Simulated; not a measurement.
# Zr2Ag: one candidate of a structure search, part 3 of 4

Where does this trial cell of Zr2Ag go when cell and atoms are let free?

DFT PBE, scalar-relativistic, plane waves, PAW. The steps go on from the part before.

## Step 4: Spin check on a coarse mesh

File input.yaml:

```yaml
crystal:
  lattice:
    - [3.0690673696, 0.0, 0.0]
    - [0.0, 3.0690673696, 0.0]
    - [0.0, 0.0, 31.72244224]
  atoms:
    - { symbol: Zr, position: [0.0, 0.0, 0.2830412193], spin: 1.0 }
    - { symbol: Zr, position: [0.5, 0.5, 0.2150650786], spin: 1.0 }
    - { symbol: Ag, position: [0.5, 0.5, 0.3511341704] }
  periodic: [true, true, false]
basis:
  ecutwfc: 420
kpoints:
  mp_grid: { grid: [6, 6, 1] }
hamiltonian:
  xc: pbe
scf:
  occupations: { method: gaussian, width: 0.1 }
  lower_state_search: "off"
output:
  forces: true
  stress: true
  eigenvalues: true
  populations: true
magnetization:
  spin_polarized: true
```

Run with:

```console
dft run input.yaml --threads 1 --pin off --max-ram 2560MiB --backend cpu --events-out ev --progress --plain --runs-dir out
```

What it wrote, cut to the lines that bear on the results:

```text
[...]
SCF converged after 17 iterations
Magnetization: 0.5588 μB (21.7794 up, 21.2206 down)
Absolute magnetization: 0.6108 μB (∫|ρ↑−ρ↓|, with the PAW one-centre terms)
Spin contamination: 0.0199 ħ² per cell (⟨S²⟩ above its minimum at these occupations)
Per-site moments (μB) at R_I (Å): [(-0.010049351604821498, 1.261974658138894), (0.24566066920456783, 1.261974658138894), (-0.0006158795739640983, 1.2630525025634023)]
[...]
--- 2D stress c σ (N/m, compression-positive) ---
        0.126599       0.000000       0.000000
        0.000000       0.126599       0.000000
        0.000000       0.000000       0.000000
  P = ½ c Tr σ = 0.1266 N/m
--- Band table (eV; the first three rows and the last of 20) ---
[...]
--- Löwdin populations: 3 sites ---
  site symbol       q [e]    m [muB]
     0     Zr     11.9933    -0.0102
     1     Zr     11.9258     0.5283
     2     Ag     18.8532     0.0152
  spilling = 0.005294 (of n_electrons = 43.000000)
```

Wall time 24 s (1 thread of Intel Xeon at 2.70GHz, shared host); peak memory 0.56 GiB.

Per atom:

| atom | moment in the atom's sphere (μB) | Löwdin electrons |
| --- | --- | --- |
| Zr1 | -0.01 | 11.99 |
| Zr2 | 0.25 | 11.93 |
| Ag3 | 0.00 | 18.85 |

The Löwdin counts miss 0.23 of the 43 electrons, which the atomic orbitals do not span, so they are no charges.

The same cell is solved with trial moments on Zr. The largest site moment that stays is 0.25 μB and the cell's total 0.56 μB. The workflow keeps spin only above 0.25 μB on a site, so the next run goes without spin, although a moment survived, so a magnetic state may lie a little lower.

## Step 5: Final relaxation

The end of the coarse run is the new start.

File input.yaml:

```yaml
crystal:
  lattice:
    - [3.0690673696, 0.0, 0.0]
    - [0.0, 3.0690673696, 0.0]
    - [0.0, 0.0, 31.72244224]
  atoms:
    - { symbol: Zr, position: [0.0, 0.0, 0.2830412193] }
    - { symbol: Zr, position: [0.5, 0.5, 0.2150650786] }
    - { symbol: Ag, position: [0.5, 0.5, 0.3511341704] }
  periodic: [true, true, false]
basis:
  ecutwfc: 420
kpoints:
  mp_grid: { grid: [16, 16, 1] }
hamiltonian:
  xc: pbe
scf:
  occupations: { method: gaussian, width: 0.1 }
output:
  forces: true
  stress: true
  eigenvalues: true
  write_density: true
  write_potential: true
  elf: true
  volumetric_format: npy
relax:
  adjacent_minimum: "off"
  f_tol: 0.01
  max_steps: 80
  cell: { stress_2d_tol: 0.02 }
```

Run with:

```console
dft run input.yaml --threads 1 --pin off --max-ram 2560MiB --backend cpu --events-out ev --progress --plain --runs-dir out
```

What it wrote:

```text
Warning: RAYON_NUM_THREADS=1 ignored (pool sized by the plan → 1); use --threads N
[... 9 set-up lines as earlier in the session ...]
Crystal: 3 atoms, lattice volume = 298.799 Å³
Basis set: ecut = 420 eV, 5811 PW (Γ), exchange–correlation on 48×48×432 points (8 copies of the dense FFT grid, shifted against one another)
Bands: 26, of which v1, the nominal top of the filled ones, is band 22 counted from 1 (21 counted from 0)
[... 1 set-up line as earlier in the session ...]
Space group: P4mm (ITA 99), of the structure as read, at distance tolerance 6.7e-5 Å
k-points: 45 of 256
[... 8 set-up lines as earlier in the session ...]
SCF iter   1: F=—  HF=-15957.127726 eV  |F-HF|=—  |Δ(HF+E_count)|=         —  Δρ=4.40e-3  dr2=1.33e0  ethr=1.77e-3  ⟨swp⟩=11.0  Hψ=7639  notcnv=0
preconditioner: auto → LDOS  [metal: Δε(μ)=0.028 eV  Ē_g=4.543 eV  σ=0.100 eV  W_gap=0.15  n_scr=18 (ndim 8)  ℏωp=9.4 eV  f_vac=0.724  D(μ)=3.66/eV (n_scr^D=14)  β→1.0]
SCF iter   2: F=—  HF=-15957.098219 eV  |F-HF|=—  |Δ(HF+E_count)|=   2.95e-2  Δρ=2.16e-3  dr2=1.36e-1  ethr=1.77e-3  ⟨swp⟩=2.2  Hψ=1704  notcnv=0  defer=6
SCF iter   3: F=—  HF=-15957.092140 eV  |F-HF|=—  |Δ(HF+E_count)|=   6.08e-3  Δρ=7.52e-4  dr2=3.19e-2  ethr=3.16e-4  ⟨swp⟩=2.5  Hψ=1682  notcnv=0  defer=6
SCF iter   4: F=—  HF=-15957.094372 eV  |F-HF|=—  |Δ(HF+E_count)|=   2.23e-3  Δρ=2.77e-4  dr2=3.08e-3  ethr=7.43e-5  ⟨swp⟩=1.7  Hψ=1320  notcnv=0  defer=6
SCF iter   5: F=—  HF=-15957.094280 eV  |F-HF|=—  |Δ(HF+E_count)|=   9.25e-5  Δρ=1.28e-4  dr2=1.54e-4  ethr=7.16e-6  ⟨swp⟩=2.6  Hψ=1567  notcnv=0  defer=6
SCF iter   6: F=—  HF=-15957.094655 eV  |F-HF|=—  |Δ(HF+E_count)|=   3.76e-4  Δρ=8.39e-5  dr2=5.14e-5  ethr=3.59e-7  ⟨swp⟩=3.6  Hψ=2494  notcnv=0  defer=6
SCF iter   7: F=—  HF=-15957.094824 eV  |F-HF|=—  |Δ(HF+E_count)|=   1.68e-4  Δρ=6.37e-5  dr2=2.08e-5  ethr=1.19e-7  ⟨swp⟩=3.0  Hψ=2083  notcnv=0  defer=6
SCF iter   8: F=—  HF=-15957.094832 eV  |F-HF|=—  |Δ(HF+E_count)|=   8.80e-6  Δρ=2.56e-5  dr2=2.91e-6  ethr=4.85e-8  ⟨swp⟩=3.1  Hψ=2061  notcnv=0  defer=6
SCF iter   9: F=—  HF=-15957.094834 eV  |F-HF|=—  |Δ(HF+E_count)|=   2.02e-6  Δρ=1.01e-5  dr2=3.63e-7  ethr=6.77e-9  ⟨swp⟩=3.3  Hψ=2322  notcnv=0  defer=6
SCF iter  10: F=-15957.094837 eV  HF=-15957.094836 eV  |F-HF|=6.94e-7  |Δ(HF+E_count)|=   1.99e-6  Δρ=3.92e-6  dr2=4.96e-8  ethr=2.33e-10  ⟨swp⟩=19.6  Hψ=12319  notcnv=0
SCF 1 converged in 10 iterations: F = -15957.094837 eV  dr2 = 4.96e-8
relax step   1: F+E_penalty+E_count = -15957.09483715 eV  Δ(F+E_penalty+E_count) = +0.000e0 eV  max|allowed force component| = 1.726e-1 eV/Å  Δτ_max = 0.0000 Å  P = -0.166 N/m  Ω = 298.799 Å³  fix = [c, alpha, beta]  reactions: c +0.000 N/m  (10 SCF iters, dr2 threshold 1.00e-7 eV, accepted)
Crystal: 3 atoms, lattice volume = 297.118 Å³
Basis set: ecut = 420 eV, 5795 PW (Γ), exchange–correlation on 48×48×432 points (8 copies of the dense FFT grid, shifted against one another)
[... 2 set-up lines as earlier in the session ...]
iter 1 solved again at ethr=2.10e-4 eV; its pass at ethr=3.10e-3 eV (dr2=9.05e-2 eV) is discarded
SCF iter   1: F=—  HF=-15957.100065 eV  |F-HF|=—  |Δ(HF+E_count)|=         —  Δρ=1.91e-3  dr2=9.18e-2  ethr=2.10e-4  ⟨swp⟩=2.0  Hψ=6781  notcnv=0
preconditioner: auto → LDOS  [metal: Δε(μ)=0.008 eV  Ē_g=4.629 eV  σ=0.100 eV  W_gap=0.05  n_scr=18 (ndim 8)  ℏωp=9.4 eV  f_vac=0.723  D(μ)=4.89/eV (n_scr^D=16)  β→1.0]
SCF iter   2: F=—  HF=-15957.094137 eV  |F-HF|=—  |Δ(HF+E_count)|=   5.93e-3  Δρ=1.06e-3  dr2=8.77e-3  ethr=2.10e-4  ⟨swp⟩=2.5  Hψ=1809  notcnv=0
SCF iter   3: F=—  HF=-15957.094728 eV  |F-HF|=—  |Δ(HF+E_count)|=   5.91e-4  Δρ=6.83e-4  dr2=3.66e-3  ethr=2.04e-5  ⟨swp⟩=3.3  Hψ=2461  notcnv=0
SCF iter   4: F=—  HF=-15957.094270 eV  |F-HF|=—  |Δ(HF+E_count)|=   4.57e-4  Δρ=2.80e-4  dr2=7.81e-4  ethr=8.52e-6  ⟨swp⟩=2.9  Hψ=1909  notcnv=0
SCF iter   5: F=—  HF=-15957.094227 eV  |F-HF|=—  |Δ(HF+E_count)|=   4.32e-5  Δρ=1.72e-4  dr2=1.27e-4  ethr=1.82e-6  ⟨swp⟩=3.3  Hψ=2198  notcnv=0
SCF iter   6: F=—  HF=-15957.094331 eV  |F-HF|=—  |Δ(HF+E_count)|=   1.04e-4  Δρ=4.15e-5  dr2=1.01e-5  ethr=2.95e-7  ⟨swp⟩=3.1  Hψ=2029  notcnv=0
SCF iter   7: F=—  HF=-15957.094349 eV  |F-HF|=—  |Δ(HF+E_count)|=   1.81e-5  Δρ=1.96e-5  dr2=2.00e-6  ethr=2.35e-8  ⟨swp⟩=3.3  Hψ=2321  notcnv=0
SCF iter   8: F=—  HF=-15957.094353 eV  |F-HF|=—  |Δ(HF+E_count)|=   3.39e-6  Δρ=7.31e-6  dr2=3.84e-7  ethr=4.66e-9  ⟨swp⟩=3.3  Hψ=2265  notcnv=0
SCF iter   9: F=-15957.094353 eV  HF=-15957.094353 eV  |F-HF|=2.72e-7  |Δ(HF+E_count)|=   5.84e-7  Δρ=4.09e-6  dr2=9.66e-8  ethr=6.98e-10  ⟨swp⟩=19.1  Hψ=12181  notcnv=0
SCF 2 converged in 9 iterations: F = -15957.094353 eV  dr2 = 9.66e-8
relax step   2: F+E_penalty+E_count = -15957.09435347 eV  Δ(F+E_penalty+E_count) = +4.837e-4 eV  max|allowed force component| = 2.115e-1 eV/Å  Δτ_max = 0.0466 Å  P = -0.772 N/m  Ω = 297.118 Å³  energy of the carried Pulay correction = +7.356e-5 eV  fix = [c, alpha, beta]  (9 SCF iters, dr2 threshold 3.00e-7 eV, rejected (line search))
Crystal: 3 atoms, lattice volume = 296.950 Å³
Basis set: ecut = 420 eV, 5779 PW (Γ), exchange–correlation on 48×48×432 points (8 copies of the dense FFT grid, shifted against one another)
iter 1 solved again at ethr=5.19e-5 eV; its pass at ethr=3.10e-3 eV (dr2=2.23e-2 eV) is discarded
SCF iter   1: F=—  HF=-15957.100150 eV  |F-HF|=—  |Δ(HF+E_count)|=         —  Δρ=1.00e-3  dr2=2.21e-2  ethr=5.19e-5  ⟨swp⟩=2.0  Hψ=6569  notcnv=0
preconditioner: auto → LDOS  [metal: Δε(μ)=0.018 eV  Ē_g=4.627 eV  σ=0.100 eV  W_gap=0.10  n_scr=18 (ndim 8)  ℏωp=9.4 eV  f_vac=0.723  D(μ)=4.84/eV (n_scr^D=16)  β→1.0]
SCF iter   2: F=—  HF=-15957.097872 eV  |F-HF|=—  |Δ(HF+E_count)|=   2.28e-3  Δρ=5.71e-4  dr2=2.78e-3  ethr=5.13e-5  ⟨swp⟩=3.0  Hψ=1733  notcnv=0
SCF iter   3: F=—  HF=-15957.098332 eV  |F-HF|=—  |Δ(HF+E_count)|=   4.60e-4  Δρ=3.24e-4  dr2=9.19e-4  ethr=6.45e-6  ⟨swp⟩=3.1  Hψ=2337  notcnv=0
SCF iter   4: F=—  HF=-15957.098229 eV  |F-HF|=—  |Δ(HF+E_count)|=   1.03e-4  Δρ=1.13e-4  dr2=1.00e-4  ethr=2.14e-6  ⟨swp⟩=3.4  Hψ=2182  notcnv=0
SCF iter   5: F=—  HF=-15957.098256 eV  |F-HF|=—  |Δ(HF+E_count)|=   2.71e-5  Δρ=8.08e-5  dr2=2.31e-5  ethr=2.33e-7  ⟨swp⟩=3.0  Hψ=2225  notcnv=0
SCF iter   6: F=—  HF=-15957.098207 eV  |F-HF|=—  |Δ(HF+E_count)|=   4.89e-5  Δρ=2.42e-5  dr2=3.24e-6  ethr=5.37e-8  ⟨swp⟩=3.0  Hψ=2082  notcnv=0
SCF iter   7: F=—  HF=-15957.098362 eV  |F-HF|=—  |Δ(HF+E_count)|=   1.55e-4  Δρ=1.12e-5  dr2=6.47e-7  ethr=7.54e-9  ⟨swp⟩=3.1  Hψ=2092  notcnv=0
SCF iter   8: F=—  HF=-15957.098363 eV  |F-HF|=—  |Δ(HF+E_count)|=   9.31e-7  Δρ=4.20e-6  dr2=1.50e-7  ethr=1.51e-9  ⟨swp⟩=3.2  Hψ=2189  notcnv=0
SCF iter   9: F=—  HF=-15957.098363 eV  |F-HF|=—  |Δ(HF+E_count)|=   2.64e-7  Δρ=2.57e-6  dr2=3.59e-8  ethr=3.50e-10  ⟨swp⟩=3.3  Hψ=2182  notcnv=0
SCF iter  10: F=—  HF=-15957.098363 eV  |F-HF|=—  |Δ(HF+E_count)|=   8.50e-8  Δρ=1.02e-6  dr2=7.52e-9  ethr=8.36e-11  ⟨swp⟩=2.8  Hψ=1874  notcnv=0
SCF iter  11: F=—  HF=-15957.098364 eV  |F-HF|=—  |Δ(HF+E_count)|=   4.24e-8  Δρ=3.48e-7  dr2=7.47e-10  ethr=1.75e-11  ⟨swp⟩=3.3  Hψ=2091  notcnv=0
SCF iter  12: F=—  HF=-15957.098364 eV  |F-HF|=—  |Δ(HF+E_count)|=   5.07e-9  Δρ=1.27e-7  dr2=1.72e-10  ethr=1.74e-12  ⟨swp⟩=3.3  Hψ=2264  notcnv=0
SCF iter  13: F=—  HF=-15957.098364 eV  |F-HF|=—  |Δ(HF+E_count)|=   1.70e-9  Δρ=5.87e-8  dr2=3.69e-11  ethr=1.00e-12  ⟨swp⟩=1.7  Hψ=1273  notcnv=0
SCF iter  14: F=-15957.098364 eV  HF=-15957.098364 eV  |F-HF|=2.13e-10  |Δ(HF+E_count)|=  7.86e-10  Δρ=2.30e-8  dr2=1.72e-12  ethr=1.00e-12  ⟨swp⟩=11.3  Hψ=8577  notcnv=0
the search or the solves at the SCF's close seem to have found levels that the self-consistency loop had missed (the run counts 1). By its estimate they hold under 1e-12 electrons; where the run keeps them, the occupations were computed again with them
SCF 3 converged in 14 iterations: F = -15957.098364 eV  dr2 = 1.72e-12
relax step   3: F+E_penalty+E_count = -15957.09836352 eV  Δ(F+E_penalty+E_count) = -3.526e-3 eV  max|allowed force component| = 1.638e-2 eV/Å  Δτ_max = 0.0223 Å  P = -0.272 N/m  Ω = 296.950 Å³  energy of the carried Pulay correction = +8.095e-5 eV  fix = [c, alpha, beta]  reactions: c -0.000 N/m  (14 SCF iters, accepted)
[... 13 lines left out ...]
relax step   4: F+E_penalty+E_count = -15957.09917066 eV  Δ(F+E_penalty+E_count) = -8.071e-4 eV  max|allowed force component| = 3.013e-2 eV/Å  Δτ_max = 0.0101 Å  P = -0.196 N/m  Ω = 295.411 Å³  energy of the carried Pulay correction = +1.487e-4 eV  fix = [c, alpha, beta]  reactions: c -0.000 N/m  (8 SCF iters, dr2 threshold 9.01e-8 eV, accepted)
[... 13 lines left out ...]
relax step   5: F+E_penalty+E_count = -15957.09970378 eV  Δ(F+E_penalty+E_count) = -5.331e-4 eV  max|allowed force component| = 1.153e-2 eV/Å  Δτ_max = 0.0124 Å  P = -0.010 N/m  Ω = 293.265 Å³  energy of the carried Pulay correction = +2.438e-4 eV  fix = [c, alpha, beta]  reactions: c -0.000 N/m  (8 SCF iters, dr2 threshold 5.67e-8 eV, accepted)
[... 11 lines left out ...]
relax step   6: F+E_penalty+E_count = -15957.09971098 eV  Δ(F+E_penalty+E_count) = -7.199e-6 eV  max|allowed force component| = 1.026e-3 eV/Å  Δτ_max = 0.0010 Å  P = -0.003 N/m  Ω = 293.305 Å³  energy of the carried Pulay correction = +2.420e-4 eV  fix = [c, alpha, beta]  reactions: c -0.000 N/m  (7 SCF iters, dr2 threshold 8.31e-9 eV, accepted)
[... 1 set-up line as earlier in the session ...]
iter 1 solved again at ethr=8.18e-7 eV; its pass at ethr=3.10e-3 eV (dr2=3.52e-4 eV) is discarded
SCF iter   1: F=—  HF=-15957.099341 eV  |F-HF|=—  |Δ(HF+E_count)|=         —  Δρ=1.61e-5  dr2=1.28e-7  ethr=8.18e-7  ⟨swp⟩=5.4  Hψ=11940  notcnv=0
eigensolver tolerance schedule: the retry pair's looser diagonalisation over-reported the residual by 2756.93 of it (diagonalisation noise at 2.68 of the residual, at the tolerance the schedule requests for it); recorded, not acted on — ethr = c·dr2/N_el stays at c = 1.0e-1
preconditioner: auto → LDOS  [metal: Δε(μ)=0.004 eV  Ē_g=4.664 eV  σ=0.100 eV  W_gap=0.02  n_scr=20 (ndim 8)  ℏωp=9.5 eV  f_vac=0.723  D(μ)=4.82/eV (n_scr^D=16)  β→1.0]
SCF iter   2: F=—  HF=-15957.099470 eV  |F-HF|=—  |Δ(HF+E_count)|=   1.29e-4  Δρ=8.06e-6  dr2=1.44e-7  ethr=2.97e-10  ⟨swp⟩=5.1  Hψ=4078  notcnv=0
SCF iter   3: F=—  HF=-15957.099470 eV  |F-HF|=—  |Δ(HF+E_count)|=   3.67e-8  Δρ=3.95e-6  dr2=4.31e-8  ethr=2.97e-10  ⟨swp⟩=2.6  Hψ=2268  notcnv=0
SCF iter   4: F=—  HF=-15957.099470 eV  |F-HF|=—  |Δ(HF+E_count)|=   7.79e-9  Δρ=1.11e-6  dr2=3.09e-9  ethr=1.00e-10  ⟨swp⟩=3.1  Hψ=1935  notcnv=0
SCF iter   5: F=—  HF=-15957.099470 eV  |F-HF|=—  |Δ(HF+E_count)|=   4.20e-9  Δρ=3.35e-7  dr2=3.87e-10  ethr=7.19e-12  ⟨swp⟩=3.2  Hψ=2469  notcnv=0
SCF iter   6: F=—  HF=-15957.099470 eV  |F-HF|=—  |Δ(HF+E_count)|=   1.41e-9  Δρ=5.61e-8  dr2=2.96e-11  ethr=1.00e-12  ⟨swp⟩=3.0  Hψ=2012  notcnv=0
SCF iter   7: F=—  HF=-15957.099470 eV  |F-HF|=—  |Δ(HF+E_count)|=  6.98e-10  Δρ=4.94e-8  dr2=1.07e-11  ethr=1.00e-12  ⟨swp⟩=1.4  Hψ=1224  notcnv=0
SCF iter   8: F=—  HF=-15957.099470 eV  |F-HF|=—  |Δ(HF+E_count)|=  2.69e-10  Δρ=3.15e-8  dr2=2.90e-12  ethr=1.00e-12  ⟨swp⟩=1.3  Hψ=1231  notcnv=0
SCF iter   9: F=-15957.099470 eV  HF=-15957.099470 eV  |F-HF|=8.55e-11  |Δ(HF+E_count)|=  7.28e-12  Δρ=8.27e-9  dr2=5.46e-13  ethr=1.00e-12  ⟨swp⟩=11.0  Hψ=7296  notcnv=0
SCF 7 converged in 9 iterations: F = -15957.099470 eV  dr2 = 5.46e-13
relax step   7: F+E_penalty+E_count = -15957.09946996 eV  Δ(F+E_penalty+E_count) = +2.410e-4 eV  max|allowed force component| = 9.831e-4 eV/Å  Δτ_max = 0.0000 Å  P = -0.002 N/m  Ω = 293.305 Å³  fix = [c, alpha, beta]  reactions: c -0.000 N/m  stress off target by 2.47e-3 N/m on what of the cell is left free  SCF on the basis re-selected at this cell (its energy is not comparable with the rows above)  (9 SCF iters)
basis re-selected at this cell: Δ(F+E_penalty+E_count) = +2.410e-4 eV, ΔP = +0.000 N/m vs the last step (what re-selecting the basis moved, of the pressure what is left beyond the Pulay correction that the steps carried, after the strain that the cell walked since its last selection, with what the two solves' SCF thresholds leave and, on support functions, any second-order correction that the steps lacked; it is no measure of the basis error at this ecutwfc). This SCF's stress stands 2.47e-3 N/m from its target on what of the cell is left free (relax.cell.stress_2d_tol is 2.00e-2 N/m) and its largest allowed force component is 9.83e-4 eV/Å (relax.f_tol is 1.00e-2 eV/Å): within both
SCF converged after 9 iterations
Free energy (F): -15957.099470 eV
Harris-Foulkes:  -15957.099470 eV  (|F-HF|=8.55e-11)
Internal energy: -15957.075370 eV  (E = F + TS)
E sigma→0 (E₀):  -15957.087420 eV
Entropy (-TS):   -0.024100 eV (-8.033 meV/atom)
Fermi energy:    -3.849777 eV
--- Per-component energies (eV) ---
  E_band       = -1261.045688
  E_kinetic    = 1193.360682
  E_local      = -108475.722210  (includes V_loc(G=0)·N_el)
  E_nonlocal   = 242.147343
  E_hartree    = 53483.953399
  E_xc         = -506.850057
  E_vxc        = -614.879394  (∫ρ·V_xc dr)
  E_paw        = -9810.903342  (= ΣΔE_a)
  E_vpaw       = -573.859197  (= ΣTr[D̂ρ^β])
  E_aug_tail   = 0.000358  (compensation charges beyond the density's cutoff)
  E_ewald      = 47916.938458
  E_smearing   = -0.024100  (= −TS)
  E_closure    = 0.000000  (closes the sum)
  Σ components = -15957.099470   (vs F -15957.099470, Δ=0.00e0)
--- Forces (eV/Å), atoms counted from 1 ---
  atom   1  Zr    -0.00000000     0.00000000     0.00070768
  atom   2  Zr    -0.00000000     0.00000000     0.00027553
  atom   3  Ag     0.00000000     0.00000000    -0.00098302
  max |Σ_I F_I| component: 1.93e-7 eV/Å
--- 2D stress c σ (N/m, compression-positive) ---
       -0.002470       0.000000       0.000000
        0.000000      -0.002470       0.000000
        0.000000       0.000000      -0.000000
  P = ½ c Tr σ = -0.0025 N/m
--- Band table (eV; the first three rows and the last of 45) ---
  k-point 0: bands = ["-96.0428", "-59.5367", "-59.4873", "-59.4873", "-52.6283", "-52.4848", "-30.9638", "-30.3230", "-30.3042", "-30.3042", "-30.0813", "-30.0813", "-9.6823", "-9.3736", "-9.0906", "-8.0797", "-8.0797", "-7.6575", "-7.5381", "-6.1775", "-5.7960", "-4.1890", "-3.8461", "-2.6147", "-1.7986", "-1.7986"]
  k-point 1: bands = ["-96.0427", "-59.5365", "-59.4890", "-59.4871", "-52.6237", "-52.4828", "-30.9578", "-30.3856", "-30.2993", "-30.2747", "-30.1131", "-30.0805", "-9.6138", "-9.3444", "-9.0492", "-8.1149", "-8.0769", "-7.6807", "-7.4606", "-6.1170", "-5.7260", "-4.1274", "-3.8386", "-2.6232", "-1.8075", "-1.7836"]
  k-point 2: bands = ["-96.0424", "-59.5361", "-59.4941", "-59.4868", "-52.6104", "-52.4774", "-30.9420", "-30.4936", "-30.2851", "-30.2605", "-30.2008", "-30.0786", "-9.4599", "-9.2255", "-8.9348", "-8.1976", "-8.0690", "-7.7460", "-7.2485", "-5.9583", "-5.5007", "-3.9883", "-3.8056", "-2.6834", "-1.9801", "-1.7465"]
  k-point 44: bands = ["-96.0376", "-59.5294", "-59.5294", "-59.5288", "-52.3850", "-52.3836", "-31.0852", "-31.0852", "-30.7141", "-30.7141", "-30.4640", "-30.4483", "-9.3407", "-8.9088", "-8.9088", "-8.4524", "-7.1610", "-6.3447", "-6.1667", "-5.2047", "-5.2047", "-2.4102", "-2.4102", "-0.7382", "-0.4642", "0.2216"]
--- Relaxed structure (6 steps of the walk, 5 accepted, 1 SCFs on fresh bases) ---
  F+E_penalty+E_count = -15957.09946996 eV   max|allowed force component| = 9.831e-4 eV/Å   (the final SCF, on the basis selected at the relaxed cell)
  cell:  # Å, volume = 293.3047 Å³
    - [3.0407184344780287, 8.841387416707413e-35, 7.622372726228753e-129]
    - [8.841387416707413e-35, 3.0407184344780287, 0.0]
    - [7.878624005932378e-128, 0.0, 31.72244224]
  atoms:
    - { symbol: Zr, position: [-1.9871763707882106e-34, 1.0295115178936058e-84, 0.2834050093761718] }
    - { symbol: Zr, position: [0.5, 0.5, 0.2137412036226967] }
    - { symbol: Ag, position: [0.5, 0.5, 0.3520942553011314] }
```

Wall time 4.5 min (1 thread of Intel Xeon at 2.70GHz, shared host); peak memory 0.68 GiB.

Relaxation path:

```csv
step,energy from step 1 (eV/cell),largest force component (eV/Å),area (Å²)
1,0.0000,0.1726,9.419
2,0.0005,0.2115,9.366
3,-0.0035,0.0164,9.361
4,-0.0043,0.0301,9.312
5,-0.0049,0.0115,9.245
6,-0.0049,0.0010,9.246
7,-0.0046,0.0010,9.246
```

Step 1 is the start. The plane-wave basis is chosen anew at step 7, where the geometry repeats and the energy can jump. Not accepted: step 2.

```
                                               before          after
                                 a (Å)          3.069          3.041
                                 b (Å)          3.069          3.041
                                 γ (°)           90.0           90.0
                        area (Å²/atom)           3.14           3.08
thickness between outermost nuclei (Å)           4.32           4.39
                 shortest distance (Å)          3.059          3.041
                           layer group  p4mm (No. 55)  p4mm (No. 55)
```

Density in a lattice plane of the grid's cell (edges 3.04 and 31.72 Å, at 0.500 of the third edge), which holds Zr and Ag.

Ten even steps from '0' (0.00 e/Å³) to '9' (20.21 e/Å³):
```
000000
000000
000000
000000
000000
000000
000000
000000
000000
000000
000000
000000
004940
000000
000000
001110
000000
000000
000000
000000
```
Columns run along the first of these edges and rows up along the second, over one cell in 6 and 20 even steps from the bottom left corner. Atoms in the plane (fractional): Zr at (0.50, 0.21), Ag at (0.50, 0.35).

ELF in the same plane.

Ten even steps from '0' (0.00) to '9' (0.86):
```
000000
000000
000000
000000
000000
000000
000000
000000
000000
000000
000000
111111
237973
123432
852225
139793
321012
000000
000000
000000
```
Columns run along the first of these edges and rows up along the second, over one cell in 6 and 20 even steps from the bottom left corner. Atoms in the plane (fractional): Zr at (0.50, 0.21), Ag at (0.50, 0.35).

Both are smooth fields of the valence electrons: close to the nuclei they are not physical.

Outside the cores ELF peaks at 0.72 between the atoms, 1.8 Å from Zr.

(Continued in part 4 of 4.)
